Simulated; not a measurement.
# Cd3SeS2: a trial structure relaxed, part 2 of 4

The task: take a trial cell of Cd3SeS2 to zero force and stress.

DFT PBE, scalar-relativistic, plane waves, PAW.

## (3) Rough relaxation on the coarse mesh

File input.yaml:

```yaml
crystal:
  lattice:
    - [4.11990496, 0.0, 0.0]
    - [-2.05995248, 3.56794236, 0.0]
    - [0.0, 0.0, 20.06443337]
  atoms:
    - { symbol: Cd, position: [0.33333333, 0.66666667, 0.0] }
    - { symbol: Cd, position: [0.33333333, 0.66666667, 0.33333333] }
    - { symbol: Cd, position: [0.33333333, 0.66666667, 0.66666667] }
    - { symbol: Cd, position: [0.66666667, 0.33333333, 0.16666667] }
    - { symbol: Cd, position: [0.66666667, 0.33333333, 0.5] }
    - { symbol: Cd, position: [0.66666667, 0.33333333, 0.83333333] }
    - { symbol: Se, position: [0.66666667, 0.33333333, 0.625] }
    - { symbol: Se, position: [0.66666667, 0.33333333, 0.95833333] }
    - { symbol: S, position: [0.33333333, 0.66666667, 0.125] }
    - { symbol: S, position: [0.33333333, 0.66666667, 0.45833333] }
    - { symbol: S, position: [0.33333333, 0.66666667, 0.79166667] }
    - { symbol: S, position: [0.66666667, 0.33333333, 0.29166667] }
basis:
  ecutwfc: 420
kpoints:
  mp_grid: { grid: [6, 6, 1] }
hamiltonian:
  xc: pbe
scf:
  occupations: { method: gaussian, width: 0.1 }
  lower_state_search: "off"
output:
  forces: true
  stress: true
  eigenvalues: true
relax:
  adjacent_minimum: "off"
  f_tol: 0.04
  max_steps: 70
  cell: { stress_tol: 0.4 }
```

Command:

```
$ dft run input.yaml --threads 1 --pin off --max-ram 2560MiB --backend cpu --events-out ev --progress --plain --runs-dir out
```

The log of the run:

```text
Warning: RAYON_NUM_THREADS=1 ignored (pool sized by the plan → 1); use --threads N
Engine: dft, x86_64-unknown-linux-gnu
Pseudopotentials: kind: paw
Pseudopotential: Cd, paw, valence charge 20, recommended cutoff 420 eV (normal), Cd.paw
Pseudopotential: Se, paw, valence charge 16, recommended cutoff 420 eV (normal), Se.paw
Pseudopotential: S, paw, valence charge 6, recommended cutoff 420 eV (normal), S.paw
Functional definition: PBE
  parameter kappa = 0.804
  parameter beta = 0.06672455060314922
  exchange = pbe_x(kappa = kappa, mu = beta*pi^2/3)
  correlation = pbe_c(beta = beta)
Crystal: 12 atoms, lattice volume = 294.939 Å³
Basis set: ecut = 420 eV, 5695 PW (Γ), exchange–correlation on 60×60×270 points (8 copies of the dense FFT grid, shifted against one another)
Bands: 106, of which v1, the nominal top of the filled ones, is band 88 counted from 1 (87 counted from 0)
Symmetry: 6 space group operations
Space group: P3m1 (ITA 156), of the structure as read, at distance tolerance 6.7e-5 Å
k-points: 7 of 36 (time reversal used)
Non-local potential: Cd, projectors of the file, l = 0: 3, l = 1: 2, l = 2: 2, l = 3: 1
Non-local potential: Se, projectors of the file, l = 0: 2, l = 1: 2, l = 2: 3, l = 3: 1
Non-local potential: S, projectors of the file, l = 0: 2, l = 1: 2, l = 2: 2
PAW form: soft (Blöchl's): semilocal exchange-correlation on the pseudo side does not see the compensation charge
PAW one-centre angular grid: Cd, 590 points (default); XC on 64 Gauss nodes
PAW one-centre angular grid: Se, 590 points (default); XC on 64 Gauss nodes
PAW one-centre angular grid: S, 110 points (default); XC on 64 Gauss nodes
Initial density: superposition of atomic densities (neutral atoms: chi_scale 0, normalization atom), corrected by the library's trained network
Initial wavefunctions: pseudopotential atomic-orbital guess
Functional: x = pbe(κ = 0.804, μ = 0.2195149727645171), c = pbe(β = 0.06672455060314922)
SCF iter   1: F=—  HF=-64080.069884 eV  |F-HF|=—  |Δ(HF+E_count)|=         —  Δρ=6.71e-4  dr2=1.70e-3  ethr=1.77e-3  ⟨swp⟩=6.3  Hψ=2639  notcnv=0  defer=7
preconditioner: auto → Resta (q_TF=auto, 2.503 Å⁻¹)  ε∞=4.6  [insulator: Δε(μ)=1.106 eV  Ē_g=11.831 eV  σ=0.100 eV  W_gap=1.00  n_scr=80 (ndim 8)  ℏωp=22.5 eV  f_vac=0.140  D(μ)=0.00/eV (n_scr^D=0)  ε∞_Penn≈4.6]
SCF iter   2: F=—  HF=-64080.075319 eV  |F-HF|=—  |Δ(HF+E_count)|=   5.43e-3  Δρ=3.41e-4  dr2=5.72e-4  ethr=9.65e-7  ⟨swp⟩=2.7  Hψ=1489  notcnv=0  defer=8
SCF iter   3: F=—  HF=-64080.075433 eV  |F-HF|=—  |Δ(HF+E_count)|=   1.14e-4  Δρ=1.40e-4  dr2=9.77e-5  ethr=3.25e-7  ⟨swp⟩=2.0  Hψ=1040  notcnv=0  defer=8
SCF iter   4: F=—  HF=-64080.075615 eV  |F-HF|=—  |Δ(HF+E_count)|=   1.81e-4  Δρ=5.44e-5  dr2=1.38e-5  ethr=5.55e-8  ⟨swp⟩=2.0  Hψ=1110  notcnv=0  defer=8
SCF iter   5: F=—  HF=-64080.075622 eV  |F-HF|=—  |Δ(HF+E_count)|=   7.57e-6  Δρ=2.57e-5  dr2=3.13e-6  ethr=7.84e-9  ⟨swp⟩=2.0  Hψ=1110  notcnv=0  defer=8
SCF iter   6: F=—  HF=-64080.075623 eV  |F-HF|=—  |Δ(HF+E_count)|=   1.04e-6  Δρ=1.16e-5  dr2=4.09e-7  ethr=1.78e-9  ⟨swp⟩=2.0  Hψ=1110  notcnv=0  defer=8
SCF iter   7: F=-64080.075624 eV  HF=-64080.075624 eV  |F-HF|=3.21e-8  |Δ(HF+E_count)|=   3.21e-7  Δρ=3.34e-6  dr2=3.98e-8  ethr=5.68e-11  ⟨swp⟩=8.7  Hψ=3439  notcnv=0
SCF 1 converged in 7 iterations: F = -64080.075624 eV  dr2 = 3.98e-8
relax step   1: F+E_penalty+E_count = -64080.07562364 eV  Δ(F+E_penalty+E_count) = +0.000e0 eV  max|allowed force component| = 7.918e-1 eV/Å  Δτ_max = 0.0000 Å  P = +6.760 GPa  Ω = 294.939 Å³  (7 SCF iters, dr2 threshold 1.00e-7 eV, accepted)
Crystal: 12 atoms, lattice volume = 330.701 Å³
Basis set: ecut = 420 eV, 6447 PW (Γ), exchange–correlation on 60×60×270 points (8 copies of the dense FFT grid, shifted against one another)
Initial density: handed on by an earlier stage of this run
Initial wavefunctions: those handed on with the density
iter 1 solved again at ethr=2.78e-4 eV; its pass at ethr=3.10e-3 eV (dr2=4.89e-1 eV) is discarded
SCF iter   1: F=—  HF=-64080.907082 eV  |F-HF|=—  |Δ(HF+E_count)|=         —  Δρ=1.00e-2  dr2=4.88e-1  ethr=2.78e-4  ⟨swp⟩=1.7  Hψ=3965  notcnv=0
preconditioner: auto → Resta (q_TF=auto, 2.456 Å⁻¹)  ε∞=4.5  [insulator: Δε(μ)=0.777 eV  Ē_g=11.337 eV  σ=0.100 eV  W_gap=1.00  n_scr=82 (ndim 8)  ℏωp=21.2 eV  f_vac=0.183  D(μ)=0.00/eV (n_scr^D=0)  ε∞_Penn≈4.5]
SCF iter   2: F=—  HF=-64080.805632 eV  |F-HF|=—  |Δ(HF+E_count)|=   1.01e-1  Δρ=4.97e-3  dr2=8.14e-2  ethr=2.77e-4  ⟨swp⟩=3.0  Hψ=1303  notcnv=0  defer=5
SCF iter   3: F=—  HF=-64080.794513 eV  |F-HF|=—  |Δ(HF+E_count)|=   1.11e-2  Δρ=1.40e-3  dr2=1.02e-2  ethr=4.63e-5  ⟨swp⟩=2.0  Hψ=1226  notcnv=0  defer=33
SCF iter   4: F=—  HF=-64080.795242 eV  |F-HF|=—  |Δ(HF+E_count)|=   7.29e-4  Δρ=4.42e-4  dr2=1.21e-3  ethr=5.82e-6  ⟨swp⟩=2.0  Hψ=1179  notcnv=0  defer=33
SCF iter   5: F=—  HF=-64080.795428 eV  |F-HF|=—  |Δ(HF+E_count)|=   1.86e-4  Δρ=1.92e-4  dr2=1.68e-4  ethr=6.87e-7  ⟨swp⟩=2.0  Hψ=1257  notcnv=0  defer=38
SCF iter   6: F=—  HF=-64080.795543 eV  |F-HF|=—  |Δ(HF+E_count)|=   1.15e-4  Δρ=7.98e-5  dr2=3.54e-5  ethr=9.55e-8  ⟨swp⟩=2.0  Hψ=1157  notcnv=0  defer=58
SCF iter   7: F=—  HF=-64080.795586 eV  |F-HF|=—  |Δ(HF+E_count)|=   4.28e-5  Δρ=2.95e-5  dr2=4.18e-6  ethr=2.01e-8  ⟨swp⟩=2.0  Hψ=1109  notcnv=0  defer=58
SCF iter   8: F=-64080.795595 eV  HF=-64080.795595 eV  |F-HF|=5.24e-7  |Δ(HF+E_count)|=   8.77e-6  Δρ=1.32e-5  dr2=6.16e-7  ethr=6.82e-10  ⟨swp⟩=11.1  Hψ=4027  notcnv=0
SCF 2 converged in 8 iterations: F = -64080.795595 eV  dr2 = 6.16e-7
relax step   2: F+E_penalty+E_count = -64080.79559513 eV  Δ(F+E_penalty+E_count) = -7.200e-1 eV  max|allowed force component| = 1.246e-1 eV/Å  Δτ_max = 0.1858 Å  P = -0.579 GPa  Ω = 330.701 Å³  energy of the carried Pulay correction = -7.725e-3 eV  (8 SCF iters, dr2 threshold 1.20e-6 eV, accepted)
Crystal: 12 atoms, lattice volume = 327.718 Å³
Basis set: ecut = 420 eV, 6363 PW (Γ), exchange–correlation on 60×60×270 points (8 copies of the dense FFT grid, shifted against one another)
iter 1 solved again at ethr=8.86e-6 eV; its pass at ethr=3.10e-3 eV (dr2=1.56e-2 eV) is discarded
SCF iter   1: F=—  HF=-64080.815678 eV  |F-HF|=—  |Δ(HF+E_count)|=         —  Δρ=2.36e-3  dr2=1.63e-2  ethr=8.86e-6  ⟨swp⟩=2.4  Hψ=3221  notcnv=0
preconditioner: auto → Resta (q_TF=auto, 2.460 Å⁻¹)  ε∞=4.5  [insulator: Δε(μ)=0.668 eV  Ē_g=11.374 eV  σ=0.100 eV  W_gap=1.00  n_scr=82 (ndim 8)  ℏωp=21.3 eV  f_vac=0.167  D(μ)=0.00/eV (n_scr^D=0)  ε∞_Penn≈4.5]
SCF iter   2: F=—  HF=-64080.812145 eV  |F-HF|=—  |Δ(HF+E_count)|=   3.53e-3  Δρ=1.16e-3  dr2=2.59e-3  ethr=8.86e-6  ⟨swp⟩=2.0  Hψ=1155  notcnv=0
SCF iter   3: F=—  HF=-64080.811826 eV  |F-HF|=—  |Δ(HF+E_count)|=   3.19e-4  Δρ=2.77e-4  dr2=2.46e-4  ethr=1.47e-6  ⟨swp⟩=2.0  Hψ=1264  notcnv=0
SCF iter   4: F=—  HF=-64080.812004 eV  |F-HF|=—  |Δ(HF+E_count)|=   1.78e-4  Δρ=7.10e-5  dr2=2.78e-5  ethr=1.40e-7  ⟨swp⟩=2.0  Hψ=1261  notcnv=0
SCF iter   5: F=—  HF=-64080.812005 eV  |F-HF|=—  |Δ(HF+E_count)|=   7.19e-7  Δρ=2.62e-5  dr2=3.37e-6  ethr=1.58e-8  ⟨swp⟩=2.1  Hψ=1212  notcnv=0
SCF iter   6: F=-64080.812007 eV  HF=-64080.812006 eV  |F-HF|=4.19e-7  |Δ(HF+E_count)|=   1.46e-6  Δρ=1.13e-5  dr2=6.80e-7  ethr=5.70e-10  ⟨swp⟩=8.0  Hψ=3436  notcnv=0
SCF 3 converged in 6 iterations: F = -64080.812007 eV  dr2 = 6.80e-7
relax step   3: F+E_penalty+E_count = -64080.81200667 eV  Δ(F+E_penalty+E_count) = -1.641e-2 eV  max|allowed force component| = 3.470e-2 eV/Å  Δτ_max = 0.0431 Å  P = -0.122 GPa  Ω = 327.718 Å³  energy of the carried Pulay correction = -7.135e-3 eV  (6 SCF iters, dr2 threshold 1.00e-6 eV, accepted)
Basis set: ecut = 420 eV, 6363 PW (Γ), exchange–correlation on 60×60×288 points (8 copies of the dense FFT grid, shifted against one another)
Initial wavefunctions: pseudopotential atomic-orbital guess (no wavefunctions were taken with the density)
iter 1 solved again at ethr=1.89e-7 eV; its pass at ethr=3.10e-3 eV (dr2=3.33e-4 eV) is discarded
SCF iter   1: F=—  HF=-64080.792976 eV  |F-HF|=—  |Δ(HF+E_count)|=         —  Δρ=5.40e-4  dr2=4.75e-5  ethr=1.89e-7  ⟨swp⟩=3.0  Hψ=4565  notcnv=0
preconditioner: auto → Resta (q_TF=auto, 2.460 Å⁻¹)  ε∞=4.5  [insulator: Δε(μ)=0.705 eV  Ē_g=11.374 eV  σ=0.100 eV  W_gap=1.00  n_scr=82 (ndim 8)  ℏωp=21.3 eV  f_vac=0.169  D(μ)=0.00/eV (n_scr^D=0)  ε∞_Penn≈4.5]
SCF iter   2: F=—  HF=-64080.811548 eV  |F-HF|=—  |Δ(HF+E_count)|=   1.86e-2  Δρ=2.70e-4  dr2=1.01e-5  ethr=2.70e-8  ⟨swp⟩=2.0  Hψ=1119  notcnv=0
SCF iter   3: F=—  HF=-64080.817583 eV  |F-HF|=—  |Δ(HF+E_count)|=   6.03e-3  Δρ=5.35e-5  dr2=5.48e-7  ethr=5.73e-9  ⟨swp⟩=2.1  Hψ=1121  notcnv=0
SCF iter   4: F=—  HF=-64080.817829 eV  |F-HF|=—  |Δ(HF+E_count)|=   2.46e-4  Δρ=4.19e-6  dr2=4.64e-8  ethr=3.12e-10  ⟨swp⟩=2.0  Hψ=1190  notcnv=0
SCF iter   5: F=—  HF=-64080.817829 eV  |F-HF|=—  |Δ(HF+E_count)|=   5.98e-7  Δρ=1.46e-6  dr2=1.49e-8  ethr=4.36e-12  ⟨swp⟩=5.4  Hψ=2857  notcnv=0
SCF iter   6: F=-64080.817829 eV  HF=-64080.817829 eV  |F-HF|=3.97e-9  |Δ(HF+E_count)|=   2.20e-8  Δρ=6.09e-7  dr2=2.94e-9  ethr=4.36e-12  ⟨swp⟩=4.6  Hψ=2319  notcnv=0
SCF 4 converged in 6 iterations: F = -64080.817829 eV  dr2 = 2.94e-9
relax step   4: F+E_penalty+E_count = -64080.81782946 eV  Δ(F+E_penalty+E_count) = -5.823e-3 eV  max|allowed force component| = 3.471e-2 eV/Å  Δτ_max = 0.0000 Å  P = -0.135 GPa  Ω = 327.718 Å³  stress off target by 1.73e-1 GPa  SCF on the basis re-selected at this cell (its energy is not comparable with the rows above)  (6 SCF iters)
basis re-selected at this cell: Δ(F+E_penalty+E_count) = -5.823e-3 eV, ΔP = -0.013 GPa vs the last step (what re-selecting the basis moved, of the pressure what is left beyond the Pulay correction that the steps carried, after the strain that the cell walked since its last selection, with what the two solves' SCF thresholds leave and, on support functions, any second-order correction that the steps lacked; it is no measure of the basis error at this ecutwfc). The dense FFT grid was sized anew with the basis: this SCF ran on 30×30×144 points, the steps before it on 30×30×135, so part of this shift can come from that change (see relax.cell in the input reference). This SCF's stress stands 1.73e-1 GPa from its target on what of the cell is left free (relax.cell.stress_tol is 4.00e-1 GPa) and its largest allowed force component is 3.47e-2 eV/Å (relax.f_tol is 4.00e-2 eV/Å): within both
SCF converged after 6 iterations
Free energy (F): -64080.817829 eV
Harris-Foulkes:  -64080.817829 eV  (|F-HF|=3.97e-9)
Internal energy: -64080.817829 eV  (E = F + TS)
E sigma→0 (E₀):  -64080.817829 eV
Entropy (-TS):   -0.000000 eV (-0.000 meV/atom)
Fermi energy:    6.930054 eV
--- Per-component energies (eV) ---
  E_band       = -3912.582086
  E_kinetic    = 3688.593076
  E_local      = -30523.036557  (includes V_loc(G=0)·N_el)
  E_nonlocal   = -875.524375
  E_hartree    = 14247.417699
  E_xc         = -1654.409858
  E_vxc        = -1871.838028  (∫ρ·V_xc dr)
  E_paw        = -30725.470395  (= ΣΔE_a)
  E_vpaw       = -2825.614055  (= ΣTr[D̂ρ^β])
  E_aug_tail   = -0.001155  (compensation charges beyond the density's cutoff)
  E_ewald      = -18238.386263
  E_smearing   = -0.000000  (= −TS)
  E_closure    = -0.000000  (closes the sum)
  Σ components = -64080.817829   (vs F -64080.817829, Δ=0.00e0)
--- Forces (eV/Å), atoms counted from 1 ---
  atom   1  Cd    -0.00000000     0.00000000    -0.01617642
  atom   2  Cd     0.00000000     0.00000000    -0.03470621
  atom   3  Cd     0.00000000     0.00000000    -0.01868846
  atom   4  Cd     0.00000000    -0.00000000    -0.03068772
  atom   5  Cd    -0.00000000    -0.00000000     0.00685295
  atom   6  Cd     0.00000000    -0.00000000     0.00774019
  atom   7  Se     0.00000000    -0.00000000    -0.00881438
  atom   8  Se    -0.00000000    -0.00000000    -0.01000003
  atom   9  S     -0.00000000     0.00000000     0.02151364
  atom  10  S      0.00000000     0.00000000     0.02899042
  atom  11  S     -0.00000000     0.00000000     0.02059579
  atom  12  S     -0.00000000    -0.00000000     0.03339090
  max |Σ_I F_I| component: 1.07e-5 eV/Å
--- Stress (GPa, compression-positive) ---
       -0.172730       0.000000       0.000000
       -0.000000      -0.172730      -0.000000
        0.000000      -0.000000      -0.059958
  P = ⅓ Tr σ = -0.1351 GPa (-1.351 kbar)
--- Band table (eV; the first three rows and the last of 7) ---
  k-point 0: bands = ["-94.9898", "-94.9753", "-94.9691", "-94.9547", "-94.8843", "-94.8656", "-56.0693", "-56.0560", "-56.0560", "-56.0485", "-56.0470", "-56.0467", "-56.0467", "-56.0354", "-56.0354", "-56.0262", "-56.0262", "-56.0262", "-55.9587", "-55.9587", "-55.9456", "-55.9399", "-55.9399", "-55.9268", "-39.9001", "-39.8949", "-39.8949", "-39.8833", "-39.8833", "-39.8805", "-39.8753", "-39.8753", "-39.8637", "-39.8637", "-5.7534", "-5.6619", "-5.6544", "-5.4797", "-5.4668", "-5.3790", "-1.2483", "-1.2483", "-1.2394", "-1.2394", "-1.2349", "-1.2278", "-1.2278", "-1.1940", "-1.1940", "-1.1590", "-1.1349", "-1.1077", "-1.1077", "-1.0879", "-1.0879", "-0.9089", "-0.9089", "-0.8983", "-0.8983", "-0.8808", "-0.8808", "-0.8510", "-0.8445", "-0.8445", "-0.8226", "-0.7963", "-0.7963", "-0.7792", "-0.7792", "-0.5396", "2.3032", "3.1255", "3.1794", "4.8178", "4.8856", "5.5711", "5.5711", "5.7537", "5.7537", "5.7917", "5.7917", "6.0690", "6.0690", "6.3213", "6.4855", "6.4855", "6.5740", "6.5740", "7.2766", "8.5017", "8.5454", "8.8445", "9.0836", "9.1490", "12.2048", "12.3582", "12.6300", "12.6300", "12.7724", "12.7724", "12.8056", "12.8056", "12.8981", "12.9760", "13.0393", "13.2673"]
  k-point 1: bands = ["-94.9898", "-94.9753", "-94.9691", "-94.9547", "-94.8843", "-94.8656", "-56.0693", "-56.0561", "-56.0560", "-56.0485", "-56.0470", "-56.0468", "-56.0468", "-56.0354", "-56.0354", "-56.0263", "-56.0262", "-56.0262", "-55.9587", "-55.9587", "-55.9456", "-55.9400", "-55.9399", "-55.9268", "-39.9001", "-39.8949", "-39.8949", "-39.8833", "-39.8833", "-39.8805", "-39.8753", "-39.8753", "-39.8637", "-39.8637", "-5.6724", "-5.5904", "-5.5840", "-5.4310", "-5.4199", "-5.3440", "-1.2204", "-1.2150", "-1.2024", "-1.2018", "-1.1901", "-1.1895", "-1.1780", "-1.1576", "-1.1515", "-1.1277", "-1.0980", "-1.0735", "-1.0594", "-1.0537", "-1.0418", "-0.9305", "-0.9207", "-0.9067", "-0.8964", "-0.8950", "-0.8846", "-0.8786", "-0.8403", "-0.8367", "-0.8145", "-0.7929", "-0.7757", "-0.7348", "-0.7091", "-0.4889", "2.4637", "3.1530", "3.1878", "4.3786", "4.3978", "4.7155", "4.9815", "5.1537", "5.2595", "5.2970", "5.5007", "5.5471", "5.7563", "5.8462", "5.8749", "6.1525", "6.2516", "6.3712", "8.4474", "9.1682", "9.2001", "9.6539", "9.9303", "9.9845", "11.8092", "11.8859", "11.9779", "12.0424", "12.1068", "12.8756", "12.9369", "12.9829", "13.0714", "13.1726", "13.2284", "13.5181"]
  k-point 2: bands = ["-94.9898", "-94.9753", "-94.9691", "-94.9547", "-94.8843", "-94.8656", "-56.0693", "-56.0562", "-56.0561", "-56.0485", "-56.0470", "-56.0469", "-56.0468", "-56.0356", "-56.0354", "-56.0264", "-56.0263", "-56.0262", "-55.9589", "-55.9587", "-55.9456", "-55.9401", "-55.9400", "-55.9268", "-39.9001", "-39.8950", "-39.8949", "-39.8833", "-39.8832", "-39.8805", "-39.8753", "-39.8753", "-39.8637", "-39.8636", "-5.4973", "-5.4409", "-5.4358", "-5.3389", "-5.3320", "-5.2850", "-1.1819", "-1.1619", "-1.1555", "-1.1412", "-1.1377", "-1.1222", "-1.0980", "-1.0682", "-1.0666", "-1.0436", "-1.0090", "-0.9890", "-0.9805", "-0.9621", "-0.9522", "-0.9278", "-0.9056", "-0.8929", "-0.8829", "-0.8782", "-0.8620", "-0.8282", "-0.8179", "-0.7783", "-0.7618", "-0.7607", "-0.7505", "-0.5676", "-0.5531", "-0.3995", "2.6509", "2.7836", "2.8134", "3.2585", "3.3268", "3.5732", "4.0090", "4.5224", "4.5872", "4.8175", "5.0485", "5.1056", "5.4671", "5.5017", "5.5744", "5.6510", "5.8313", "5.9950", "9.4533", "9.5023", "9.5241", "10.1062", "10.1956", "10.2774", "11.4901", "11.5874", "11.6278", "11.7943", "11.9643", "12.3719", "13.2420", "13.4566", "13.6144", "13.7155", "13.7592", "13.7648"]
  k-point 6: bands = ["-94.9898", "-94.9753", "-94.9691", "-94.9547", "-94.8843", "-94.8656", "-56.0693", "-56.0562", "-56.0562", "-56.0485", "-56.0470", "-56.0470", "-56.0469", "-56.0356", "-56.0355", "-56.0264", "-56.0264", "-56.0261", "-55.9589", "-55.9588", "-55.9456", "-55.9401", "-55.9401", "-55.9267", "-39.9001", "-39.8950", "-39.8949", "-39.8833", "-39.8833", "-39.8805", "-39.8754", "-39.8753", "-39.8637", "-39.8637", "-5.3169", "-5.3114", "-5.3053", "-5.2963", "-5.2901", "-5.2853", "-1.1758", "-1.1301", "-1.1093", "-1.1000", "-1.0848", "-1.0742", "-1.0431", "-1.0402", "-1.0235", "-1.0160", "-0.9873", "-0.9703", "-0.9161", "-0.9101", "-0.9071", "-0.9048", "-0.8976", "-0.8968", "-0.8917", "-0.8598", "-0.8455", "-0.8266", "-0.8171", "-0.7975", "-0.4319", "-0.4247", "-0.4220", "-0.4149", "-0.4110", "-0.4054", "2.5697", "2.6090", "2.6167", "2.7840", "2.8298", "2.9677", "3.5343", "3.8115", "3.8842", "4.4497", "4.6117", "4.6231", "4.7284", "4.9183", "5.0982", "5.1366", "5.2319", "5.3567", "10.5478", "10.6152", "10.6623", "10.7361", "10.9747", "11.0157", "11.2510", "11.6133", "11.7636", "12.4907", "12.5372", "12.7740", "12.8926", "13.0499", "13.3104", "13.4013", "13.5458", "13.7422"]
--- Relaxed structure (3 steps of the walk, 3 accepted, 1 SCFs on fresh bases) ---
  F+E_penalty+E_count = -64080.81782946 eV   max|allowed force component| = 3.471e-2 eV/Å   (the final SCF, on the basis selected at the relaxed cell)
  cell:  # Å, volume = 327.7178 Å³
    - [4.26149854092644, 1.2714884850386267e-33, 2.2228286981505214e-17]
    - [-2.13074927046322, 3.690565994632616, -1.1114143490752605e-17]
    - [1.0825443479483605e-16, 0.0, 20.8374594835752]
  atoms:
    - { symbol: Cd, position: [0.3333333333333333, 0.6666666666666666, 0.007114020361946604] }
    - { symbol: Cd, position: [0.3333333333333333, 0.6666666666666666, 0.3309038830852108] }
    - { symbol: Cd, position: [0.3333333333333333, 0.6666666666666666, 0.669064907670148] }
    - { symbol: Cd, position: [0.6666666666666666, 0.33333333333333337, 0.16892819541559195] }
    - { symbol: Cd, position: [0.6666666666666666, 0.33333333333333337, 0.4927073558902293] }
    - { symbol: Cd, position: [0.6666666666666666, 0.33333333333333337, 0.8307741981913985] }
    - { symbol: Se, position: [0.6666666666666666, 0.33333333333333337, 0.621774089458046] }
    - { symbol: Se, position: [0.6666666666666666, 0.33333333333333337, 0.9598461801428698] }
    - { symbol: S, position: [0.3333333333333333, 0.6666666666666666, 0.1302561684360753] }
    - { symbol: S, position: [0.3333333333333333, 0.6666666666666666, 0.4542032191736605] }
    - { symbol: S, position: [0.3333333333333333, 0.6666666666666666, 0.7922011762711467] }
    - { symbol: S, position: [0.6666666666666666, 0.33333333333333337, 0.29222660590367516] }
```

Wall time 37 s (1 thread of AMD EPYC 9R45 (Zen 5), shared host); peak memory 0.68 GiB.

Relaxation path:

```csv
step,E - E(step 1) (eV/cell),largest force component (eV/Å),pressure (GPa),volume (Å³)
1,0.0000,0.7918,6.76,294.94
2,-0.7200,0.1246,-0.58,330.70
3,-0.7364,0.0347,-0.12,327.72
4,-0.7422,0.0347,-0.14,327.72
```

Step 1 is the start. Step 4 repeats the geometry before it on a plane-wave basis chosen anew for that cell, so its energy need not be comparable with the rows above.

|  | before | after | change |
| --- | --- | --- | --- |
| a (Å) | 4.120 | 4.261 | +3.4 % |
| b (Å) | 4.120 | 4.261 | +3.4 % |
| c (Å) | 20.064 | 20.837 | +3.9 % |
| volume (Å³/atom) | 24.58 | 27.31 | +11.1 % |
| shortest distance (Å) | 2.508 | 2.566 | +2.3 % |
| space group (0.01 Å) | P3m1 | P3m1 | same |

The run keeps the 6 symmetry operations of the start, so it could not have lowered the symmetry.

(Continued in part 3 of 4.)
